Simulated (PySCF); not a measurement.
# K₂: excited-state relaxation, vibronic structure

Aim: compute the excited-state relaxation, vibronic structure of K₂ (`[K][K]`).

Computed with PySCF 2.14.0 and routines of our own; the level stands in each step. Atoms count from 0.

## (1) The system as given

2 atoms, charge 0, multiplicity 1; geometry from: GFN2-xTB.

## (2) Geometry optimisation at B3LYP/def2-TZVP

The job: settings as JSON, then the geometry in Å.

```
{"job": {"xc": "B3LYP", "basis": "def2-TZVP", "grid": 1, "kind": "geom"}, "charge": 0, "multiplicity": 1}
K      1.696469    -0.002568    -0.003230
K     -1.693712     0.003836    -0.010919
```

The run is started by

```bash
> OMP_NUM_THREADS=1 python excited_run.py task.json out
```

The driver reads the jobs from task.json and runs them one after another.

Output:

```text
step   0  E = -1199.86428455  max force = 0.009641
step   1  E = -1199.86704959  max force = 0.005649
step   2  E = -1199.86823533  max force = 0.003249
step   3  E = -1199.86892590  max force = 0.000614
step   4  E = -1199.86895799  max force = 0.000098
step   5  E = -1199.86895914  max force = 0.000004
optimisation converged
```

Wall time 3.5 s (1 thread of Arm Neoverse V1, shared host); peak memory 0.32 GiB.

Along the way:

```csv
step,energy from step 0 (eV),largest force component (eV/Å)
0,0.0000,0.4958
1,-0.0752,0.2905
2,-0.1075,0.1671
3,-0.1263,0.0316
4,-0.1272,0.0050
5,-0.1272,0.0002
```

The bond:

```csv
bond,before (Å),after (Å),change (Å)
K0–K1,3.390,3.966,+0.576
```

The final coordinates are the input of the step that follows.

```csv
at the end point,value
point group (found at 0.08 Å tolerance),Dinfh
"rotational constants (GHz, main isotopes)","1.649, 1.649"
dipole moment (D),0.00
```

## (3) Excited-state relaxation: TDA B3LYP/def2-TZVP

The job: settings as JSON, then the geometry in Å.

```
{"job": {"kind": "xopt", "state": "S1", "method": "TDA", "freq": true, "xc": "B3LYP", "basis": "def2-TZVP", "grid": 1}, "charge": 0, "multiplicity": 1}
K      1.984491    -0.005395    -0.004935
K     -1.981747     0.000805    -0.012382
```

Method: TDA B3LYP/def2-TZVP excited-state geometry optimisation, gas phase.

Output:

```text
final grid: 14472 points
cycle   1  E = -1199.8667449010  dE = -5.633e-02  |g| = 7.767e-02  |ddm| = 1.194e+00
cycle   2  E = -1199.8671117279  dE = -3.668e-04  |g| = 7.840e-02  |ddm| = 2.553e-01
cycle   3  E = -1199.8689557739  dE = -1.844e-03  |g| = 2.697e-03  |ddm| = 1.011e-01
cycle   4  E = -1199.8689589832  dE = -3.209e-06  |g| = 7.591e-04  |ddm| = 7.208e-03
cycle   5  E = -1199.8689591225  dE = -1.393e-07  |g| = 2.235e-04  |ddm| = 1.287e-03
cycle   6  E = -1199.8689591437  dE = -2.116e-08  |g| = 8.149e-06  |ddm| = 8.641e-04
cycle   7  E = -1199.8689591438  dE = -1.239e-10  |g| = 1.454e-06  |ddm| = 1.029e-04
converged SCF energy = -1199.8689591438

vertical S1 at the ground-state geometry: 1.8216 eV
step    E(state)/Eh    max force   excitation/eV  root
  0   -1199.80195118   0.002988     1.8233      1
  1   -1199.80259294   0.000457     1.7970      1
  2   -1199.80260783   0.000209     1.7944      1
optimisation converged
vertical emission 1.7944 eV, adiabatic 1.8055 eV, Stokes shift 0.0271 eV, reorganisation 0.0160 (excited) and 0.0111 eV (ground)
zero-point change -0.0000 eV, 0-0 energy 1.8055 eV
frequencies of the excited state (cm-1): 89
```

Run time: 20 s. Hardware: 1 thread of Arm Neoverse V1, shared host; peak memory 0.35 GiB.

Key values:

```csv
quantity,value
"vertical absorption, S1",1.82 eV
"adiabatic energy, S1",1.81 eV
"vertical emission, S1",1.79 eV
"Stokes shift, S1",0.03 eV
"geometry moved (RMSD), S1",0.105 Å
```

Bonds of the start that changed most:

```csv
bond,start (Å),end (Å)
K0–K1,3.966,4.176
```

## (4) Excited-state relaxation: UKS B3LYP/def2-TZVP

The job: settings as JSON, then the geometry in Å.

```
{"job": {"kind": "xopt", "state": "T1", "method": "UKS", "freq": true, "xc": "B3LYP", "basis": "def2-TZVP", "grid": 1}, "charge": 0, "multiplicity": 1}
K      1.984491    -0.005395    -0.004935
K     -1.981747     0.000805    -0.012382
```

Method: UKS B3LYP/def2-TZVP excited-state geometry optimisation, gas phase.

Output:

```text
final grid: 14472 points
cycle   1  E = -1199.8667449010  dE = -5.633e-02  |g| = 7.767e-02  |ddm| = 1.194e+00
cycle   2  E = -1199.8671117279  dE = -3.668e-04  |g| = 7.840e-02  |ddm| = 2.553e-01
cycle   3  E = -1199.8689557739  dE = -1.844e-03  |g| = 2.697e-03  |ddm| = 1.011e-01
cycle   4  E = -1199.8689589832  dE = -3.209e-06  |g| = 7.591e-04  |ddm| = 7.208e-03
cycle   5  E = -1199.8689591225  dE = -1.393e-07  |g| = 2.235e-04  |ddm| = 1.287e-03
cycle   6  E = -1199.8689591437  dE = -2.116e-08  |g| = 8.149e-06  |ddm| = 8.641e-04
cycle   7  E = -1199.8689591438  dE = -1.239e-10  |g| = 1.454e-06  |ddm| = 1.029e-04
converged SCF energy = -1199.8689591438

vertical T1 at the ground-state geometry: 0.6987 eV
step    E(state)/Eh    max force   <S^2>
  0   -1199.84312420   0.006992    2.0000
  1   -1199.84541140   0.005137    2.0000
  2   -1199.84739129   0.003407    2.0000
  3   -1199.84921738   0.001611    2.0000
  4   -1199.84996953   0.000734    2.0000
  5   -1199.85024742   0.000335    2.0000
  6   -1199.85034792   0.000139    2.0000
  7   -1199.85037081   0.000069    2.0000
  8   -1199.85037489   0.000017    2.0000
optimisation converged
vertical emission 0.0454 eV, adiabatic 0.5057 eV, Stokes shift 0.6533 eV, reorganisation 0.1930 (excited) and 0.4603 eV (ground)
zero-point change -0.0046 eV, 0-0 energy 0.5011 eV
frequencies of the excited state (cm-1): 14
```

Wall time 14 s (1 thread of Arm Neoverse V1, shared host); peak memory 0.35 GiB.

From this job:

```csv
quantity,value
"vertical gap at the ground-state geometry, T1",0.70 eV
"adiabatic energy, T1",0.51 eV
"vertical gap at the relaxed geometry, T1",0.05 eV
"difference of the two gaps, T1",0.65 eV
"geometry moved (RMSD), T1",1.051 Å
```

Bonds of the start that changed most:

```csv
bond,start (Å),end (Å)
K0–K1,3.966,6.068
```

## (5) Excited-state relaxation: TDA B3LYP/def2-TZVP

The job: settings as JSON, then the geometry in Å.

```
{"job": {"kind": "xopt", "state": "T1", "method": "TDA", "xc": "B3LYP", "basis": "def2-TZVP", "grid": 1}, "charge": 0, "multiplicity": 1}
K      1.984491    -0.005395    -0.004935
K     -1.981747     0.000805    -0.012382
```

Method: TDA B3LYP/def2-TZVP excited-state geometry optimisation, gas phase.

Output:

```text
final grid: 14472 points
cycle   1  E = -1199.8667449010  dE = -5.633e-02  |g| = 7.767e-02  |ddm| = 1.194e+00
cycle   2  E = -1199.8671117279  dE = -3.668e-04  |g| = 7.840e-02  |ddm| = 2.553e-01
cycle   3  E = -1199.8689557739  dE = -1.844e-03  |g| = 2.697e-03  |ddm| = 1.011e-01
cycle   4  E = -1199.8689589832  dE = -3.209e-06  |g| = 7.591e-04  |ddm| = 7.208e-03
cycle   5  E = -1199.8689591225  dE = -1.393e-07  |g| = 2.235e-04  |ddm| = 1.287e-03
cycle   6  E = -1199.8689591437  dE = -2.116e-08  |g| = 8.149e-06  |ddm| = 8.641e-04
cycle   7  E = -1199.8689591438  dE = -1.239e-10  |g| = 1.454e-06  |ddm| = 1.029e-04
converged SCF energy = -1199.8689591438

vertical T1 at the ground-state geometry: 0.6665 eV
step    E(state)/Eh    max force   excitation/eV  root
  0   -1199.84430667   0.006908     0.6708      1
optimisation not converged (near crossing with ground state)
```

It took 2.2 s on 1 thread of Arm Neoverse V1, shared host; peak memory 0.36 GiB.

Diagnosis: The excited state lay within 0.8 eV of the ground state, the driver's bar for a possible crossing, so it stopped. The remedy is to use a multireference or spin-flip method there. Numbers from the part that failed are no properties of the molecule.

## (6) Vibronic structure: TDA B3LYP/def2-TZVP

The job: settings as JSON, then the geometry in Å.

```
{"job": {"kind": "vib", "tda": true, "freq": true, "xc": "B3LYP", "basis": "def2-TZVP", "grid": 1}, "charge": 0, "multiplicity": 1}
K      1.984491    -0.005395    -0.004935
K     -1.981747     0.000805    -0.012382
```

With the program's defaults for keys left out, this is: TDA B3LYP/def2-TZVP vertical-gradient vibronic structure (displaced harmonic oscillators, Condon), gas phase.

Output:

```text
final grid: 14472 points
cycle   1  E = -1199.8667449010  dE = -5.633e-02  |g| = 7.767e-02  |ddm| = 1.194e+00
cycle   2  E = -1199.8671117279  dE = -3.668e-04  |g| = 7.840e-02  |ddm| = 2.553e-01
cycle   3  E = -1199.8689557739  dE = -1.844e-03  |g| = 2.697e-03  |ddm| = 1.011e-01
cycle   4  E = -1199.8689589832  dE = -3.209e-06  |g| = 7.591e-04  |ddm| = 7.208e-03
cycle   5  E = -1199.8689591225  dE = -1.393e-07  |g| = 2.235e-04  |ddm| = 1.287e-03
cycle   6  E = -1199.8689591437  dE = -2.116e-08  |g| = 8.149e-06  |ddm| = 8.641e-04
cycle   7  E = -1199.8689591438  dE = -1.239e-10  |g| = 1.454e-06  |ddm| = 1.029e-04
converged SCF energy = -1199.8689591438

Singlet excitations (eV, f): 1.822 (1.3239)  2.586 (0.9622)  2.586 (0.9622)  2.625 (0.0000)  2.768 (0.0000)  2.768 (0.0000)

State S1  1.8215 eV  f = 1.32387  H->L 0.93
  relaxed dipole 0.000 D, largest gradient of the excitation energy 0.0028 Eh/bohr
  mode    cm-1        S   lambda/meV  Raman
    1     89.0    1.6707      18.4   1.000
  reorganisation energy 0.0184 eV, total S 1.671, 0-0 1.8031 eV
  absorption maximum 1.821 eV, width 0.080 eV

State S2  2.5859 eV  f = 0.96217  H->L+1 0.97
  relaxed dipole 0.000 D, largest gradient of the excitation energy 0.0027 Eh/bohr
  mode    cm-1        S   lambda/meV  Raman
    1     89.0    1.5294      16.9   1.000
  reorganisation energy 0.0169 eV, total S 1.529, 0-0 2.5690 eV
  absorption maximum 2.585 eV, width 0.078 eV

State S3  2.5859 eV  f = 0.96217  H->L+2 0.97
  relaxed dipole 0.000 D, largest gradient of the excitation energy 0.0027 Eh/bohr
  mode    cm-1        S   lambda/meV  Raman
    1     89.0    1.5294      16.9   1.000
  reorganisation energy 0.0169 eV, total S 1.529, 0-0 2.5690 eV
  absorption maximum 2.585 eV, width 0.078 eV

State T1  0.6665 eV  f = 0.00000  H->L 0.99
  relaxed dipole 0.000 D, largest gradient of the excitation energy 0.0068 Eh/bohr
  mode    cm-1        S   lambda/meV  Raman
    1     89.0    9.7021     107.1   1.000
  reorganisation energy 0.1071 eV, total S 9.702, 0-0 0.5595 eV
```

It took 2 s on 1 thread of Arm Neoverse V1, shared host; peak memory 0.37 GiB.

## (7) Outcome

| quantity | value |
| --- | --- |
| point group | Dinfh |
| rotational constants (main isotopes) | 1.65, 1.65 GHz |
| vertical absorption, S1 (step 3, TDA B3LYP/def2-TZVP) | 1.82 eV |
| adiabatic energy, S1 (step 3, TDA B3LYP/def2-TZVP) | 1.81 eV |
| vertical emission, S1 (step 3, TDA B3LYP/def2-TZVP) | 1.79 eV |
| Stokes shift, S1 (step 3, TDA B3LYP/def2-TZVP) | 0.03 eV |
| vertical gap at the ground-state geometry, T1 (step 4, UKS B3LYP/def2-TZVP) | 0.70 eV |
| adiabatic energy, T1 (step 4, UKS B3LYP/def2-TZVP) | 0.51 eV |
| vertical gap at the relaxed geometry, T1 (step 4, UKS B3LYP/def2-TZVP) | 0.05 eV |
| difference of the two gaps, T1 (step 4, UKS B3LYP/def2-TZVP) | 0.65 eV |
| S1: vertical, reorganisation, 0-0, total S (step 6, TDA B3LYP/def2-TZVP, modes from B3LYP/def2-TZVP) | 1.82, 0.02, 1.80 eV; 1.7 |
| S2: vertical, reorganisation, 0-0, total S (step 6, TDA B3LYP/def2-TZVP, modes from B3LYP/def2-TZVP) | 2.59, 0.02, 2.57 eV; 1.5 |
| S3: vertical, reorganisation, 0-0, total S (step 6, TDA B3LYP/def2-TZVP, modes from B3LYP/def2-TZVP) | 2.59, 0.02, 2.57 eV; 1.5 |
| runs | 1 failed, 0 ended on unsound input |

**Reading.** Relaxing lowered the energy by 0.127 eV in 5 steps; the close pair that moved most is K0–K1, from 3.390 to 3.966 Å. In step 3 (excited-state relaxation), among the bonds K0–K1 changes most, from 3.966 to 4.176 Å. In step 4 the gap at the relaxed geometry is under 0.8 eV, where a single closed-shell reference fails, so that gap and differences built on it are unreliable. In step 4 (excited-state relaxation), among the bonds K0–K1 changes most, from 3.966 to 6.068 Å. Some states lie very close; unless symmetry makes them partners, their order is unsure. The vibronic model keeps the ground-state modes and shifts them along the gradient alone, so it can miss much of the relaxation that a full optimisation finds. ΔSCF (UKS) and response values aren't on one footing and may follow different states, so their differences aren't method errors alone, and singlets and triplets from the two don't rank.
